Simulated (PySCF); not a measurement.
# Ways to converge the SCF of KNa⁻

Do solver options change the result for KNa⁻, or only the number of cycles?

Computed with PySCF 2.14.0. Level: method and basis as typed in the scripts.

3 further runs of the same task are left out: 3 that didn't finish.

**1. Where the work starts**

KNa⁻: 2 atoms, charge -1, spin multiplicity 2.

No contacts short enough for the rule that draws bonds.

**2. Base script**

input.py reads:

```python
from pyscf import gto, scf, ci

mol = gto.M(
    atom='K 0 0 0; Na 0 0 3.801',
    basis='6-31+g*',
    charge=-1,
    spin=1,
    verbose=4,
)
mf = scf.UHF(mol)
mf = mf.density_fit(auxbasis='def2-universal-jkfit')
mf.kernel()
ci.CISD(mf).kernel()
mf.dip_moment()
print('orbital energies (hartree):', [e[max(0, n-3):n+3].round(4) for e, n in zip(mf.mo_energy, mol.nelec)])
```

Started as:

```sh
$ OMP_NUM_THREADS=1 python input.py
```

The log of this run is left out.

It gives: E(SCF) = -760.973179 Eh, E(CISD) − E(SCF) = -0.03861 Eh, ⟨S²⟩ = 1.140.

⟨S²⟩ = 1.14 against 0.75 for a pure state: the determinant is spin-contaminated. The bond length is a typed value, not an optimised one. The dipole of an ion depends on the origin.

**3. Damping 0.5**

Variant 1 changes damping: none → 0.5.

input.py: that of step 2 with these lines changed.

```diff
@@ -11,2 +11,4 @@
 mf = mf.density_fit(auxbasis='def2-universal-jkfit')
+mf.damp = 0.5
+mf.diis_start_cycle = 8
 mf.kernel()
```

Started as:

```sh
$ OMP_NUM_THREADS=1 python input.py
```

Log:

```text
PySCF version 2.14.0

[INPUT] verbose = 4
[INPUT] num. atoms = 2
[INPUT] num. electrons = 31
[INPUT] charge = -1
[INPUT] spin (= nelec alpha-beta = 2S) = 1
[INPUT] symmetry False subgroup None
[INPUT] Mole.unit = angstrom
[INPUT] Symbol           X                Y                Z      unit          X                Y                Z       unit  Magmom
[INPUT]  1 K      0.000000000000   0.000000000000   0.000000000000 AA    0.000000000000   0.000000000000   0.000000000000 Bohr   0.0
[INPUT]  2 Na     0.000000000000   0.000000000000   3.801000000000 AA    0.000000000000   0.000000000000   7.182848999472 Bohr   0.0

nuclear repulsion = 29.0970894717916
number of shells = 22
number of NR pGTOs = 134
number of NR cGTOs = 48
basis = 6-31+g*
ecp = {}

******** <class 'pyscf.df.df_jk.DFUHF'> ********
method = DFUHF
initial guess = minao
damping factor = 0.5
level_shift factor = 0
DIIS = <class 'pyscf.scf.diis.CDIIS'>
diis_start_cycle = 8
diis_space = 8
diis_damp = 0
SCF conv_tol = 1e-09
SCF conv_tol_grad = None
SCF max_cycles = 50
direct_scf = False
number electrons alpha = 16  beta = 15
Set gradient conv threshold to 3.16228e-05
******** <class 'pyscf.df.df.DF'> ********
auxbasis = def2-universal-jkfit
init E= -760.869263197257
[... the frontier-level lines of each cycle are left out ...]

cycle= 1 E= -760.956952902356  delta_E= -0.0877  |g|= 0.0389  |ddm|= 0.908
cycle= 2 E= -760.963046553799  delta_E= -0.00609  |g|= 0.0247  |ddm|= 0.256
cycle= 3 E= -760.965920963382  delta_E= -0.00287  |g|= 0.0186  |ddm|= 0.169
cycle= 4 E= -760.967598209441  delta_E= -0.00168  |g|= 0.0152  |ddm|= 0.125
cycle= 5 E= -760.968700773603  delta_E= -0.0011  |g|= 0.0129  |ddm|= 0.098
cycle= 6 E= -760.969484696571  delta_E= -0.000784  |g|= 0.0113  |ddm|= 0.079
cycle= 7 E= -760.970073549896  delta_E= -0.000589  |g|= 0.01  |ddm|= 0.0651
cycle= 8 E= -760.970937312514  delta_E= -0.000864  |g|= 0.0081  |ddm|= 0.107
cycle= 9 E= -760.97150564448  delta_E= -0.000568  |g|= 0.00688  |ddm|= 0.0773
cycle= 10 E= -760.972699963864  delta_E= -0.00119  |g|= 0.00389  |ddm|= 0.219
cycle= 11 E= -760.973075774055  delta_E= -0.000376  |g|= 0.00195  |ddm|= 0.0857
cycle= 12 E= -760.973164684849  delta_E= -8.89e-05  |g|= 0.000863  |ddm|= 0.0679
cycle= 13 E= -760.973169760683  delta_E= -5.08e-06  |g|= 0.000569  |ddm|= 0.0413
cycle= 14 E= -760.973178016353  delta_E= -8.26e-06  |g|= 0.000161  |ddm|= 0.0205
cycle= 15 E= -760.973178406493  delta_E= -3.9e-07  |g|= 0.000103  |ddm|= 0.00478
cycle= 16 E= -760.973178656622  delta_E= -2.5e-07  |g|= 7.38e-05  |ddm|= 0.00452
cycle= 17 E= -760.973178789284  delta_E= -1.33e-07  |g|= 2.42e-05  |ddm|= 0.0023
cycle= 18 E= -760.973178801674  delta_E= -1.24e-08  |g|= 1.01e-05  |ddm|= 0.000937
cycle= 19 E= -760.973178803463  delta_E= -1.79e-09  |g|= 3.73e-06  |ddm|= 0.000268
cycle= 20 E= -760.973178803761  delta_E= -2.98e-10  |g|= 1.04e-06  |ddm|= 0.000125
Extra cycle  E= -760.973178803771  delta_E= -1.01e-11  |g|= 6.49e-07  |ddm|= 1.69e-05
converged SCF energy = -760.973178803771  <S^2> = 1.1402592  2S+1 = 2.358185

WARN: DF-UCISD for DFHF method <pyscf.df.df_jk.DFUHF object> is not available. Normal UCISD method is called.

******** <class 'pyscf.ci.ucisd.UCISD'> ********
CISD nocc = (np.int64(16), np.int64(15)), nmo = (48, 48)
max_cycle = 50
direct = 0
conv_tol = 1e-09
max_cycle = 50
max_space = 12
lindep = 0
nroots = 1
Init t2, MP2 energy = -0.0264816349566174
UCISD converged
E(UCISD) = -761.0117884119844  E_corr = -0.03860960821364981

WARN: System has nonzero charge -1; the dipole moment is origin-dependent.
Location of origin: [0. 0. 0.]

Dipole moment(X, Y, Z, Debye):  0.00000,  0.00000, -6.50838
orbital energies (hartree): [array([-0.8391, -0.0505, -0.026 ,  0.0612,  0.063 ,  0.063 ]), array([-0.8412, -0.8399, -0.0642,  0.0609,  0.064 ,  0.064 ])]
```

Wall time 9.3 s (1 thread of Intel Xeon Platinum 8259CL at 2.50GHz, shared host).

Result: E(SCF) = -760.973179 Eh (no change), 20 cycles, E(CISD) − E(SCF) = -0.03861 Eh, ⟨S²⟩ = 1.140.

The script also starts DIIS later, which adds to the count of cycles.

**4. Damping 0.2**

Variant 2 changes damping: none → 0.2.

input.py: that of step 2 with these lines changed.

```diff
@@ -11,2 +11,4 @@
 mf = mf.density_fit(auxbasis='def2-universal-jkfit')
+mf.damp = 0.2
+mf.diis_start_cycle = 8
 mf.kernel()
```

Started as:

```sh
$ OMP_NUM_THREADS=1 python input.py
```

Log:

```text
[... 23 set-up lines left out, the same as in an earlier log ...]
damping factor = 0.2
[... 13 set-up lines left out, the same as in an earlier log ...]
init E= -760.869263197257
[... the frontier-level lines of each cycle are left out ...]

cycle= 1 E= -760.956952902356  delta_E= -0.0877  |g|= 0.0389  |ddm|= 0.908
cycle= 2 E= -760.965105796941  delta_E= -0.00815  |g|= 0.0198  |ddm|= 0.352
cycle= 3 E= -760.967882514428  delta_E= -0.00278  |g|= 0.0144  |ddm|= 0.215
cycle= 4 E= -760.969354622294  delta_E= -0.00147  |g|= 0.0114  |ddm|= 0.151
cycle= 5 E= -760.970281652412  delta_E= -0.000927  |g|= 0.00947  |ddm|= 0.11
cycle= 6 E= -760.970922494401  delta_E= -0.000641  |g|= 0.00814  |ddm|= 0.0826
cycle= 7 E= -760.971393804467  delta_E= -0.000471  |g|= 0.00715  |ddm|= 0.0637
cycle= 8 E= -760.971839233437  delta_E= -0.000445  |g|= 0.0062  |ddm|= 0.0627
cycle= 9 E= -760.972171748564  delta_E= -0.000333  |g|= 0.00544  |ddm|= 0.0475
cycle= 10 E= -760.97307036969  delta_E= -0.000899  |g|= 0.00212  |ddm|=  0.2
cycle= 11 E= -760.973106263149  delta_E= -3.59e-05  |g|= 0.00165  |ddm|= 0.073
cycle= 12 E= -760.97317298222  delta_E= -6.67e-05  |g|= 0.00048  |ddm|= 0.0407
cycle= 13 E= -760.973177886082  delta_E= -4.9e-06  |g|= 0.000164  |ddm|= 0.0174
cycle= 14 E= -760.973178402419  delta_E= -5.16e-07  |g|= 0.000108  |ddm|= 0.00749
cycle= 15 E= -760.973178612338  delta_E= -2.1e-07  |g|= 7.32e-05  |ddm|= 0.00293
cycle= 16 E= -760.973178785768  delta_E= -1.73e-07  |g|= 2.59e-05  |ddm|= 0.00324
cycle= 17 E= -760.973178799793  delta_E= -1.4e-08  |g|= 1.39e-05  |ddm|= 0.00104
cycle= 18 E= -760.973178803035  delta_E= -3.24e-09  |g|= 6.02e-06  |ddm|= 0.000265
cycle= 19 E= -760.973178803739  delta_E= -7.05e-10  |g|= 1.38e-06  |ddm|= 0.000177
Extra cycle  E= -760.973178803758  delta_E= -1.9e-11  |g|= 9.89e-07  |ddm|= 2.14e-05
converged SCF energy = -760.973178803758  <S^2> = 1.1402378  2S+1 = 2.3581669

WARN: DF-UCISD for DFHF method <pyscf.df.df_jk.DFUHF object> is not available. Normal UCISD method is called.

******** <class 'pyscf.ci.ucisd.UCISD'> ********
CISD nocc = (np.int64(16), np.int64(15)), nmo = (48, 48)
max_cycle = 50
direct = 0
conv_tol = 1e-09
max_cycle = 50
max_space = 12
lindep = 0
nroots = 1
Init t2, MP2 energy = -0.0264819436760533
UCISD converged
E(UCISD) = -761.0117885193407  E_corr = -0.0386097155825427

WARN: System has nonzero charge -1; the dipole moment is origin-dependent.
Location of origin: [0. 0. 0.]

Dipole moment(X, Y, Z, Debye):  0.00000, -0.00000, -6.50821
orbital energies (hartree): [array([-0.8391, -0.0505, -0.026 ,  0.0612,  0.063 ,  0.063 ]), array([-0.8412, -0.8399, -0.0642,  0.0609,  0.064 ,  0.064 ])]
```

It took 9.2 s on 1 thread of Intel Xeon Platinum 8259CL at 2.50GHz, shared host.

Outcome: E(SCF) = -760.973179 Eh (no change), 19 cycles, E(CISD) − E(SCF) = -0.03861 Eh, ⟨S²⟩ = 1.140.

The script also starts DIIS later, which adds to the count of cycles.

**5. Smearing width 0.2 hartree**

Variant 3 changes smearing width: none → 0.2 hartree; step after the SCF: cisd → none.

input.py: that of step 2 with these lines changed.

```diff
@@ -1,2 +1,2 @@
-from pyscf import gto, scf, ci
+from pyscf import gto, scf
 
@@ -11,4 +11,4 @@
 mf = mf.density_fit(auxbasis='def2-universal-jkfit')
+mf = scf.addons.smearing_(mf, sigma=0.2, method='fermi')
 mf.kernel()
-ci.CISD(mf).kernel()
 mf.dip_moment()
```

Started as:

```sh
$ OMP_NUM_THREADS=1 python input.py
```

Log:

```text
[... 20 set-up lines left out, the same as in an earlier log ...]
******** <class 'pyscf.scf.smearing.SmearingDFUHF'> ********
method = SmearingDFUHF
[... 1 set-up line left out, the same as in an earlier log ...]
damping factor = 0
[... 2 set-up lines left out, the same as in an earlier log ...]
diis_start_cycle = 1
[... 10 set-up lines left out, the same as in an earlier log ...]
init E= -760.869263197257
    sigma = 0.2  Optimized mu = -0.463605516129  entropy = 14.7983371999
    Total E(T) = -759.946581278726  Free energy = -762.906248718707  E0 = -761.426414998716
cycle= 1 E= -759.946581278726  delta_E= 0.923  |g|= 0.172  |ddm|=   21
    sigma = 0.2  Optimized mu = -0.470613538387  entropy = 13.4850818328
    Total E(T) = -760.228578293073  Free energy = -762.925594659636  E0 = -761.577086476354
cycle= 2 E= -760.228578293073  delta_E= -0.282  |g|= 0.125  |ddm|= 3.09
    sigma = 0.2  Optimized mu = -0.446310152456  entropy = 14.0706400226
    Total E(T) = -760.121107244628  Free energy = -762.935235249153  E0 = -761.528171246891
cycle= 3 E= -760.121107244628  delta_E= 0.107  |g|= 0.025  |ddm|= 1.73
    sigma = 0.2  Optimized mu = -0.449798628044  entropy = 13.9878825795
    Total E(T) = -760.137968213241  Free energy = -762.935544729142  E0 = -761.536756471191
cycle= 4 E= -760.137968213241  delta_E= -0.0169  |g|= 0.0018  |ddm|= 0.233
    sigma = 0.2  Optimized mu = -0.45010558675  entropy = 13.9871447457
    Total E(T) = -760.138116378501  Free energy = -762.93554532764  E0 = -761.536830853071
cycle= 5 E= -760.138116378501  delta_E= -0.000148  |g|= 0.000778  |ddm|= 0.016
    sigma = 0.2  Optimized mu = -0.449904718822  entropy = 13.9899866506
    Total E(T) = -760.137548378464  Free energy = -762.935545708583  E0 = -761.536547043523
cycle= 6 E= -760.137548378464  delta_E= 0.000568  |g|= 3.57e-05  |ddm|= 0.012
    sigma = 0.2  Optimized mu = -0.44991439738  entropy = 13.9899352486
    Total E(T) = -760.137558659525  Free energy = -762.935545709251  E0 = -761.536552184388
cycle= 7 E= -760.137558659525  delta_E= -1.03e-05  |g|= 5.36e-06  |ddm|= 0.000517
    sigma = 0.2  Optimized mu = -0.449915793615  entropy = 13.9899136808
    Total E(T) = -760.137562973118  Free energy = -762.93554570927  E0 = -761.536554341194
cycle= 8 E= -760.137562973118  delta_E= -4.31e-06  |g|= 2.69e-07  |ddm|= 8.22e-05
    sigma = 0.2  Optimized mu = -0.449915746252  entropy = 13.9899141988
    Total E(T) = -760.137562869515  Free energy = -762.93554570927  E0 = -761.536554289393
cycle= 9 E= -760.137562869515  delta_E= 1.04e-07  |g|= 1.3e-07  |ddm|= 2.48e-06
    sigma = 0.2  Optimized mu = -0.449915703984  entropy = 13.9899146876
    Total E(T) = -760.137562771744  Free energy = -762.935545709269  E0 = -761.536554240506
cycle= 10 E= -760.137562771744  delta_E= 9.78e-08  |g|= 1.73e-08  |ddm|= 2.24e-06
    sigma = 0.2  Optimized mu = -0.449915705348  entropy = 13.9899147057
    Total E(T) = -760.137562768132  Free energy = -762.935545709271  E0 = -761.536554238701
cycle= 11 E= -760.137562768132  delta_E= 3.61e-09  |g|= 5.42e-09  |ddm|= 4.74e-08
    sigma = 0.2  Optimized mu = -0.449915705885  entropy = 13.9899146928
    Total E(T) = -760.137562770718  Free energy = -762.93554570927  E0 = -761.536554239994
cycle= 12 E= -760.137562770718  delta_E= -2.59e-09  |g|= 8.86e-09  |ddm|= 3.63e-08
    sigma = 0.2  Optimized mu = -0.449915705924  entropy = 13.9899146962
    Total E(T) = -760.137562770028  Free energy = -762.935545709271  E0 = -761.53655423965
cycle= 13 E= -760.137562770028  delta_E= 6.9e-10  |g|= 6.68e-09  |ddm|= 4.37e-09
    sigma = 0.2  Optimized mu = -0.449915705537  entropy = 13.9899147185
    Total E(T) = -760.137562765568  Free energy = -762.93554570927  E0 = -761.536554237419
Extra cycle  E= -760.137562765568  delta_E= 4.46e-09  |g|= 3.45e-09  |ddm|= 4.65e-08
converged SCF energy = -760.137562765568  <S^2> = -1.6342483e-13  2S+1 = 1

WARN: System has nonzero charge -1; the dipole moment is origin-dependent.
Location of origin: [0. 0. 0.]

Dipole moment(X, Y, Z, Debye): -0.00000, -0.00000, -5.75971
orbital energies (hartree): [array([-1.0361, -0.0317,  0.0222,  0.0373,  0.0373,  0.0388]), array([-1.0361, -1.0361, -0.0317,  0.0222,  0.0373,  0.0373])]
```

It took 1.2 s on 1 thread of Intel Xeon Platinum 8259CL at 2.50GHz, shared host.

The smearing width (0.2 hartree) was meant as a poor choice, so the numbers below may not describe KNa⁻ as the base run means it. This run: E(SCF) = -760.137563 Eh, 13 cycles, ⟨S²⟩ = 0.000.

Smearing with one chemical potential does not keep the typed spin. The energy is that at the smeared occupations, without the entropy term. Smearing with one chemical potential need not keep the typed spin, and ⟨S²⟩ has no meaning at fractional occupations. Both spins end with the same levels: the smearing has lost the typed open shell.

**6. All runs together**

```
                                     run  E(SCF) (hartree)  from base (eV)  cycles  gap, α spin (eV)               after the SCF
                                    base       -760.973179               0      16              2.37  CISD correlation -1.051 eV
                             damping 0.5       -760.973179          0.0000      20              2.37  CISD correlation -1.051 eV
                             damping 0.2       -760.973179          0.0000      19              2.37  CISD correlation -1.051 eV
smearing width 0.2 hartree (poor choice)       -760.137563  not comparable      13               n/a                         n/a
```

Wall time on 1 thread of Intel Xeon Platinum 8259CL at 2.50GHz, shared host, start-up included: base 9.4 s; damping 0.5 9.3 s; damping 0.2 9.2 s; smearing width 0.2 hartree (poor choice) 1.2 s.

Distance from each run's final energy (log10 hartree) by cycle:

```
                                     run  cycle 1  cycle 2  cycle 3  cycle 5  cycle 8  cycle 12
                                    base     -1.8     -2.1     -2.4     -3.0     -5.3      -7.5
                             damping 0.5     -1.8     -2.0     -2.1     -2.3     -2.6      -4.9
                             damping 0.2     -1.8     -2.1     -2.3     -2.5     -2.9      -5.2
smearing width 0.2 hartree (poor choice)     -0.7     -1.0     -1.8     -3.3     -6.7      -8.3
```

What this shows: The SCF energy stays the same, to the digits that matter, with damping 0.5 or damping 0.2. The base needs 16 cycles and the run with damping 0.5 needs 20. Rows marked «poor choice» come from settings spoiled on purpose.
